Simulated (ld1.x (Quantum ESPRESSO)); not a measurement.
# An RRKJ potential for Sr, from input to tests, part 2 of 2

Aim: build the potential from the settings below, then test how well it stands in for the atom: other configurations, scattering, ghost states and the plane-wave cutoff that it needs.

ld1.x (Quantum ESPRESSO) 7.5; PBE, scalar-relativistic. Earlier steps stand in the parts before.

### Step 3. Testing the new file in other configurations

Sr.test.in

```
 &input
   title='Sr', zed=38., rel=1, dft='PBE', iswitch=2,
   config='[Kr] 4d0 5s2 5p0'
 /
 &test
   file_pseudo='Sr.UPF', nconf=8,
   configts(1)='4s2 4p6 4d0 5s2 5p0',
   configts(2)='4s2 4p6 4d0 5s1 5p0',
   configts(3)='4s2 4p6 4d0 5s0 5p0',
   configts(4)='4s2 4p6 4d0 5s1.5 5p0',
   configts(5)='4s2 4p6 4d1 5s0 5p0',
   configts(6)='4s1 4p6 4d0 5s2 5p0',
   configts(7)='4s2 4p5 4d0 5s2 5p0',
   configts(8)='4s2 4p6 4d0 5s0 5p1'
 /
```

Launch:

```console
ld1.x < Sr.test.in > Sr.test.out
```

Sr.test.out, the pseudopotential blocks:

```text
     ---------------------- Testing the pseudopotential ----------------------

     Sr
     scalar relativistic calculation

     atomic number is 38.00   valence charge is 10.00
     dft =PBE   lsd =0 sic =0 latt =0  beta=0.20 tr2=1.0E-14
     mesh =1221 r(mesh) = 100.72700 xmin = -7.00 dx = 0.01250

     n l     nl             e AE (Ry)        e PS (Ry)    De AE-PS (Ry)
     1 0     4S   1( 2.00)       -3.00610       -3.00610       -0.00000
     2 1     4P   1( 6.00)       -1.67738       -1.67739        0.00001
     3 2     4D   1( 0.00)       -0.09418       -0.09418       -0.00000
     2 0     5S   1( 2.00)       -0.25916       -0.27600        0.01684  !
     3 1     5P   1( 0.00)       -0.09440       -0.09519        0.00079

     eps = 9.8E-15  iter = 25

     Etot =   -6358.990249 Ry,   -3179.495124 Ha,  -86518.469900 eV
     Etotps =   -62.056546 Ry,     -31.028273 Ha,    -844.322326 eV

     Ekin =      18.303254 Ry,       9.151627 Ha,     249.028450 eV
     Encl =    -132.307765 Ry,     -66.153883 Ha,   -1800.138850 eV
     Ehrt =      47.915421 Ry,      23.957710 Ha,     651.922511 eV
     Ecxc =      -8.401285 Ry,      -4.200642 Ha,    -114.305299 eV
     Epseu=      12.433829 Ry,       6.216914 Ha,     169.170861 eV

     ---------------------- End of pseudopotential test ----------------------

     ---------------------- Testing the pseudopotential ----------------------

     Sr
     scalar relativistic calculation

     atomic number is 38.00   valence charge is 10.00
     dft =PBE   lsd =0 sic =0 latt =0  beta=0.20 tr2=1.0E-14
     mesh =1221 r(mesh) = 100.72700 xmin = -7.00 dx = 0.01250

     n l     nl             e AE (Ry)        e PS (Ry)    De AE-PS (Ry)
     1 0     4S   1( 2.00)       -3.47143       -3.49043        0.01899  !
     2 1     4P   1( 6.00)       -2.13981       -2.15754        0.01772  !
     3 2     4D   1( 0.00)       -0.49904       -0.51019        0.01115  !
     2 0     5S   1( 1.00)       -0.61357       -0.64698        0.03341  !
     3 1     5P   1( 0.00)       -0.39857       -0.40495        0.00638  !

     eps = 5.1E-15  iter = 30

     Etot =   -6358.557701 Ry,   -3179.278851 Ha,  -86512.584789 eV
     Etotps =   -61.599719 Ry,     -30.799860 Ha,    -838.106874 eV
     dEtot_ae =       0.432548 Ry
     dEtot_ps =       0.456827 Ry,   Delta E=      -0.024280 Ry

     Ekin =      18.130658 Ry,       9.065329 Ha,     246.680166 eV
     Encl =    -127.271267 Ry,     -63.635633 Ha,   -1731.613801 eV
     Ehrt =      43.421899 Ry,      21.710949 Ha,     590.785032 eV
     Ecxc =      -8.105439 Ry,      -4.052719 Ha,    -110.280109 eV
     Epseu=      12.224430 Ry,       6.112215 Ha,     166.321838 eV

     ---------------------- End of pseudopotential test ----------------------

     ---------------------- Testing the pseudopotential ----------------------

     Sr
     scalar relativistic calculation

     atomic number is 38.00   valence charge is 10.00
     dft =PBE   lsd =0 sic =0 latt =0  beta=0.20 tr2=1.0E-14
     mesh =1221 r(mesh) = 100.72700 xmin = -7.00 dx = 0.01250

     n l     nl             e AE (Ry)        e PS (Ry)    De AE-PS (Ry)
     1 0     4S   1( 2.00)       -4.02216       -4.08295        0.06080  !
     2 1     4P   1( 6.00)       -2.68392       -2.73854        0.05461  !
     3 2     4D   1( 0.00)       -0.97686       -1.01309        0.03622  !
     2 0     5S   1( 0.00)       -0.99935       -1.06921        0.06986  !
     3 1     5P   1( 0.00)       -0.72096       -0.74374        0.02277  !

     eps = 9.0E-15  iter = 32

     Etot =   -6357.748724 Ry,   -3178.874362 Ha,  -86501.578090 eV
     Etotps =   -60.742325 Ry,     -30.371162 Ha,    -826.441432 eV
     dEtot_ae =       1.241525 Ry
     dEtot_ps =       1.314221 Ry,   Delta E=      -0.072696 Ry

     Ekin =      17.735784 Ry,       8.867892 Ha,     241.307632 eV
     Encl =    -120.722647 Ry,     -60.361324 Ha,   -1642.515288 eV
     Ehrt =      38.447792 Ry,      19.223896 Ha,     523.108855 eV
     Ecxc =      -7.780808 Ry,      -3.890404 Ha,    -105.863288 eV
     Epseu=      11.577555 Ry,       5.788777 Ha,     157.520657 eV

     ---------------------- End of pseudopotential test ----------------------

     ---------------------- Testing the pseudopotential ----------------------

     Sr
     scalar relativistic calculation

     atomic number is 38.00   valence charge is 10.00
     dft =PBE   lsd =0 sic =0 latt =0  beta=0.20 tr2=1.0E-14
     mesh =1221 r(mesh) = 100.72700 xmin = -7.00 dx = 0.01250

     n l     nl             e AE (Ry)        e PS (Ry)    De AE-PS (Ry)
     1 0     4S   1( 2.00)       -3.22695       -3.23483        0.00788  !
     2 1     4P   1( 6.00)       -1.89714       -1.90465        0.00751  !
     3 2     4D   1( 0.00)       -0.28596       -0.29055        0.00459
     2 0     5S   1( 1.50)       -0.43071       -0.45454        0.02383  !
     3 1     5P   1( 0.00)       -0.24050       -0.24341        0.00291

     eps = 3.8E-15  iter = 28

     Etot =   -6358.818329 Ry,   -3179.409165 Ha,  -86516.130813 eV
     Etotps =   -61.874524 Ry,     -30.937262 Ha,    -841.845784 eV
     dEtot_ae =       0.171920 Ry
     dEtot_ps =       0.182023 Ry,   Delta E=      -0.010103 Ry

     Ekin =      18.237745 Ry,       9.118873 Ha,     248.137165 eV
     Encl =    -129.956980 Ry,     -64.978490 Ha,   -1768.154788 eV
     Ehrt =      45.737748 Ry,      22.868874 Ha,     622.293766 eV
     Ecxc =      -8.257922 Ry,      -4.128961 Ha,    -112.354753 eV
     Epseu=      12.364885 Ry,       6.182442 Ha,     168.232827 eV

     ---------------------- End of pseudopotential test ----------------------

     ---------------------- Testing the pseudopotential ----------------------

     Sr
     scalar relativistic calculation

     atomic number is 38.00   valence charge is 10.00
     dft =PBE   lsd =0 sic =0 latt =0  beta=0.20 tr2=1.0E-14
     mesh =1221 r(mesh) = 100.72700 xmin = -7.00 dx = 0.01250

     n l     nl             e AE (Ry)        e PS (Ry)    De AE-PS (Ry)
     1 0     4S   1( 2.00)       -3.32041       -3.37017        0.04976  !
     2 1     4P   1( 6.00)       -1.99911       -2.04247        0.04336  !
     3 2     4D   1( 1.00)       -0.40920       -0.43277        0.02357  !
     2 0     5S   1( 0.00)       -0.55275       -0.59115        0.03840  !
     3 1     5P   1( 0.00)       -0.35334       -0.36662        0.01329  !

     eps = 5.1E-15  iter = 26

     Etot =   -6358.428050 Ry,   -3179.214025 Ha,  -86510.820794 eV
     Etotps =   -61.451913 Ry,     -30.725956 Ha,    -836.095865 eV
     dEtot_ae =       0.562199 Ry
     dEtot_ps =       0.604634 Ry,   Delta E=      -0.042435 Ry

     Ekin =      18.869326 Ry,       9.434663 Ha,     256.730256 eV
     Encl =    -127.904430 Ry,     -63.952215 Ha,   -1740.228421 eV
     Ehrt =      44.479272 Ry,      22.239636 Ha,     605.171320 eV
     Ecxc =      -8.297085 Ry,      -4.148542 Ha,    -112.887592 eV
     Epseu=      11.401005 Ry,       5.700502 Ha,     155.118572 eV

     ---------------------- End of pseudopotential test ----------------------

     ---------------------- Testing the pseudopotential ----------------------

     Sr
     scalar relativistic calculation

     atomic number is 38.00   valence charge is 10.00
     dft =PBE   lsd =0 sic =0 latt =0  beta=0.20 tr2=1.0E-14
     mesh =1221 r(mesh) = 100.72700 xmin = -7.00 dx = 0.01250

     n l     nl             e AE (Ry)        e PS (Ry)    De AE-PS (Ry)
     1 0     4S   1( 1.00)       -3.92723       -3.83037       -0.09686  !
     2 1     4P   1( 6.00)       -2.54788       -2.46760       -0.08027  !
     3 2     4D   1( 0.00)       -0.74230       -0.69752       -0.04477  !
     2 0     5S   1( 2.00)       -0.73913       -0.77133        0.03220  !
     3 1     5P   1( 0.00)       -0.48229       -0.46818       -0.01411  !

     eps = 3.4E-15  iter = 36

     Etot =   -6355.534226 Ry,   -3177.767113 Ha,  -86471.448306 eV
     Etotps =   -58.641055 Ry,     -29.320528 Ha,    -797.852200 eV
     dEtot_ae =       3.456023 Ry
     dEtot_ps =       3.415491 Ry,   Delta E=       0.040532 Ry

     Ekin =      19.071956 Ry,       9.535978 Ha,     259.487184 eV
     Encl =    -123.954098 Ry,     -61.977049 Ha,   -1686.481418 eV
     Ehrt =      40.699042 Ry,      20.349521 Ha,     553.738676 eV
     Ecxc =      -7.558836 Ry,      -3.779418 Ha,    -102.843206 eV
     Epseu=      13.100881 Ry,       6.550440 Ha,     178.246563 eV

     ---------------------- End of pseudopotential test ----------------------

     ---------------------- Testing the pseudopotential ----------------------

     Sr
     scalar relativistic calculation

     atomic number is 38.00   valence charge is 10.00
     dft =PBE   lsd =0 sic =0 latt =0  beta=0.20 tr2=1.0E-14
     mesh =1221 r(mesh) = 100.72700 xmin = -7.00 dx = 0.01250

     n l     nl             e AE (Ry)        e PS (Ry)    De AE-PS (Ry)
     1 0     4S   1( 2.00)       -3.87648       -3.80254       -0.07393  !
     2 1     4P   1( 5.00)       -2.50506       -2.44369       -0.06136  !
     3 2     4D   1( 0.00)       -0.72206       -0.68913       -0.03293  !
     2 0     5S   1( 2.00)       -0.73514       -0.76621        0.03108  !
     3 1     5P   1( 0.00)       -0.48073       -0.47075       -0.00998  !

     eps = 3.7E-15  iter = 18

     Etot =   -6356.909588 Ry,   -3178.454794 Ha,  -86490.161059 eV
     Etotps =   -60.001966 Ry,     -30.000983 Ha,    -816.368333 eV
     dEtot_ae =       2.080661 Ry
     dEtot_ps =       2.054581 Ry,   Delta E=       0.026081 Ry

     Ekin =      17.675739 Ry,       8.837869 Ha,     240.490679 eV
     Encl =    -124.509227 Ry,     -62.254614 Ha,   -1694.034334 eV
     Ehrt =      40.896771 Ry,      20.448385 Ha,     556.428913 eV
     Ecxc =      -7.608154 Ry,      -3.804077 Ha,    -103.514205 eV
     Epseu=      13.542905 Ry,       6.771453 Ha,     184.260613 eV

     ---------------------- End of pseudopotential test ----------------------

     ---------------------- Testing the pseudopotential ----------------------

     Sr
     scalar relativistic calculation

     atomic number is 38.00   valence charge is 10.00
     dft =PBE   lsd =0 sic =0 latt =0  beta=0.20 tr2=1.0E-14
     mesh =1221 r(mesh) = 100.72700 xmin = -7.00 dx = 0.01250

     n l     nl             e AE (Ry)        e PS (Ry)    De AE-PS (Ry)
     1 0     4S   1( 2.00)       -3.56278       -3.61524        0.05246  !
     2 1     4P   1( 6.00)       -2.22840       -2.27497        0.04658  !
     3 2     4D   1( 0.00)       -0.56456       -0.59266        0.02810  !
     2 0     5S   1( 0.00)       -0.66104       -0.70898        0.04794  !
     3 1     5P   1( 1.00)       -0.44458       -0.46039        0.01581  !

     eps = 9.5E-15  iter = 24

     Etot =   -6358.341830 Ry,   -3179.170915 Ha,  -86509.647715 eV
     Etotps =   -61.354422 Ry,     -30.677211 Ha,    -834.769432 eV
     dEtot_ae =       0.648419 Ry
     dEtot_ps =       0.702125 Ry,   Delta E=      -0.053706 Ry

     Ekin =      18.181302 Ry,       9.090651 Ha,     247.369216 eV
     Encl =    -125.530022 Ry,     -62.765011 Ha,   -1707.922953 eV
     Ehrt =      42.381589 Ry,      21.190795 Ha,     576.630896 eV
     Ecxc =      -8.017919 Ry,      -4.008960 Ha,    -109.089348 eV
     Epseu=      11.630628 Ry,       5.815314 Ha,     158.242757 eV

     ---------------------- End of pseudopotential test ----------------------
```

The tests as a table, with energies relative to 4s2 4p6 4d0 5s2 5p0.

```tsv
valence configuration	charge	ΔE all-electron (eV)	error AE − PS (meV)
4s2 4p6 4d0 5s1 5p0	+1	5.885	-330
4s2 4p6 4d0 5s0 5p0	+2	16.892	-989
4s2 4p6 4d0 5s1.5 5p0	+0.5	2.339	-137
4s2 4p6 4d1 5s0 5p0	+1	7.649	-577
4s1 4p6 4d0 5s2 5p0	+1	47.022	+551
4s2 4p5 4d0 5s2 5p0	+1	28.309	+355
4s2 4p6 4d0 5s0 5p1	+1	8.822	-731
```

### Step 4. Scattering by logarithmic derivatives

Taken from the files of the generation run. The phase is arctan(r·u′/u) with u = r·R, unwrapped, with energies in Ry. A pole is an energy at which the radial function vanishes at the test radius. The pseudo phase is shifted by a multiple of π to meet the all-electron one at the reference energy. Levels narrower than the energy grid can be missing from the poles. The last column is the largest difference on the grid between −1 and +1 Ry.

| channel | radius (bohr) | reference (Ry) | poles AE | poles PS | window around the reference with phases within 0.05 rad (Ry) | largest difference near zero (rad) |
| --- | --- | --- | --- | --- | --- | --- |
| s | 2.54 | -3.01 | -2.81, 4.61 | -2.81, 1.16 | below -0.4 | 1.249 |
| p | 2.54 | -1.68 | -1.27 | -1.27, 4.97 | below 1.2 | 0.029 |
| d | 2.54 | -0.09 | 1.19 | 1.20 | below 4.0 | 0.000 |

Phases (rad) along the scan:

| E (Ry) | s AE | s PS | p AE | p PS |
| --- | --- | --- | --- | --- |
| -5.00 | 1.352 | 1.352 | 1.370 | 1.369 |
| -4.48 | 1.324 | 1.324 | 1.353 | 1.352 |
| -3.96 | 1.271 | 1.270 | 1.329 | 1.329 |
| -3.44 | 1.065 | 1.064 | 1.294 | 1.294 |
| -2.92 | -1.464 | -1.464 | 1.232 | 1.231 |
| -2.40 | -1.709 | -1.710 | 1.063 | 1.062 |
| -1.88 | -1.784 | -1.786 | -0.407 | -0.408 |
| -1.36 | -1.845 | -1.851 | -1.531 | -1.531 |
| -0.84 | -1.919 | -1.936 | -1.690 | -1.691 |
| -0.32 | -2.035 | -2.090 | -1.776 | -1.779 |
| 0.20 | -2.262 | -2.545 | -1.858 | -1.865 |
| 0.72 | -2.821 | -4.070 | -1.972 | -1.988 |
| 1.24 | -3.751 | -4.791 | -2.180 | -2.234 |
| 1.76 | -4.244 | -5.563 | -2.692 | -2.897 |
| 2.28 | -4.447 | -7.129 | -3.663 | -3.903 |
| 2.80 | -4.552 | -7.533 | -4.213 | -4.331 |
| 3.32 | -4.617 | -7.671 | -4.429 | -4.503 |
| 3.84 | -4.662 | -7.745 | -4.537 | -4.596 |
| 4.36 | -4.698 | -7.793 | -4.603 | -4.657 |
| 4.88 | -4.728 | -7.829 | -4.648 | -4.705 |

### Step 5. Cutoff and ghost test in a Bessel basis

This step uses the generator's waves and projectors in a separate script. Basis: spherical Bessel functions vanishing at 20 bohr, q² up to the cutoff; potential fixed at the reference.

All-electron valence levels (Ry): 4s -3.0061, 5s -0.2592, 4p -1.6774, 5p -0.0944, 4d -0.0942. The lowest levels of each channel (Ry) by cutoff; the last column sums, over occupied levels, occupation times the distance from the level at 400 Ry. A positive value at high cutoff is not a bound level.

```
cutoff (Ry)     s #1     s #2     p #1     p #2     d #1    f #1  Σ f·Δε (mRy)
          8  -2.8198  -0.2684  -1.5157  -0.0830  -0.0537  0.0906        1358.2
         21  -2.9780  -0.2707  -1.5869  -0.0892  -0.0940  0.0906         610.0
         40  -3.0058  -0.2725  -1.6025  -0.0898  -0.0942  0.0906         457.0
         70  -3.0061  -0.2759  -1.6429  -0.0927  -0.0942  0.0906         207.7
        110  -3.0061  -0.2760  -1.6767  -0.0951  -0.0942  0.0906           4.7
        160  -3.0061  -0.2760  -1.6773  -0.0951  -0.0942  0.0906           1.0
        200  -3.0061  -0.2760  -1.6774  -0.0951  -0.0942  0.0906           0.3
        400  -3.0061  -0.2760  -1.6775  -0.0951  -0.0942  0.0906           0.0
```

The sum stays within 10 mRy from 110 Ry and within 1 mRy from 160 Ry. The sum leaves out empty levels, which can need more. Ghost test: no level below the all-electron spectrum of its channel (s, p, d, f tested).

### Step 6. What came out

What follows sums up all 2 parts.

| quantity | value |
| --- | --- |
| cutoffs for 10 and 1 mRy, occupied levels | 110 Ry and 160 Ry |
| bound ghosts | none found |
| largest miss of a reference level | 229 meV (5s) |
| largest test error (AE − PS) | -989 meV, for 4s2 4p6 4d0 5s0 5p0 |
| largest phase difference near zero energy, channels read | 1.249 rad |

**Reading.** Already in the reference configuration the 5s level is off by 229 meV; it has no partial wave or projector of its own. By total energies transferability is poor: the largest error is 989 meV on 16.9 eV, for 4s2 4p6 4d0 5s0 5p0. The potential is hard: the looser tolerance needs 110 Ry. The slowest occupied level is 4p: taken alone it needs 110 Ry to come within 1 mRy, against 55 Ry for 5s. The Bessel-basis test finds no level below the valence levels. Near zero energy the largest phase difference among the channels read is 1.25 rad, in the s channel. These are tests on the free atom; a crystal test is still owed.

The run behind this took 4 s of wall time on one thread (processor not recorded).
